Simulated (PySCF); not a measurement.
# C2LuN2S2 (Lu(NCS)2+): the cost of one run

Computed with PySCF 2.14.0. Level: PBE0, Lu lcecp-1-SVP with ECP60, N def2-SVP, C def2-SVP, S def2-SVP; scalar-relativistic core potentials, no spin–orbit coupling.

1 further run of the same task is left out (for a known fault of the program).

## 1. The system as given

7 atoms, charge 1, spin multiplicity 1.

Bond lengths: Lu1–N2 2.274 Å, Lu1–N5 2.274 Å, N2–C3 1.190 Å, C3–S4 1.610 Å, N5–C6 1.190 Å, C6–S7 1.610 Å. Angles: N2–Lu1–N5 131.8°, Lu1–N2–C3 180.0°, N2–C3–S4 180.0°, Lu1–N5–C6 180.0°, N5–C6–S7 180.0°.

Coordinates:

```xyz
7
charge 1, multiplicity 1
Lu    0.0000    0.0000    0.0000
N     2.0755    0.0000    0.9288
C     3.1617    0.0000    1.4149
S     4.6312    0.0000    2.0726
N    -2.0755    0.0000    0.9288
C    -3.1617    0.0000    1.4149
S    -4.6312    0.0000    2.0726
```

Formal oxidation states: Lu +3. Each metal's 14 4f electrons lie in its core potential, so multiplicities, spins and levels count the valence alone.

## 2. SCF at the start, singlet

Contents of run.py (the lines that set the calculation):

```python
mol = gto.M(atom='''
Lu     0.00000     0.00000     0.00000
N      2.07550     0.00000     0.92880
C      3.16170     0.00000     1.41490
S      4.63120     0.00000     2.07260
N     -2.07550     0.00000     0.92880
C     -3.16170     0.00000     1.41490
S     -4.63120     0.00000     2.07260''',
    basis={'Lu': 'lcecp-1-SVP', 'N': 'def2-SVP', 'C': 'def2-SVP', 'S': 'def2-SVP'},
    ecp={'Lu': 'lcecp-1-SVP'},
    charge=1, spin=0)
mf = dft.RKS(mol, xc='PBE0')
mf.grids.atom_grid = (50, 194)  # f atoms: unpruned, at least (60, 302)
mf = mf.density_fit()  # fitting sets: Lu AutoAux, N def2-universal-JKFIT, C def2-universal-JKFIT, S def2-universal-JKFIT
mf.conv_tol = 1e-08; mf.max_cycle = 55
mf.kernel(dm0)  # dm0: free metal ions and neutral atoms
```

Run with:

```console
> OMP_NUM_THREADS=2 python run.py
```

What time and memory should one allow on 2 threads of INTEL XEON PLATINUM 8581C at 2.10GHz (Emerald Rapids), shared host?

About 4 s, with a peak of 0.63 GiB.
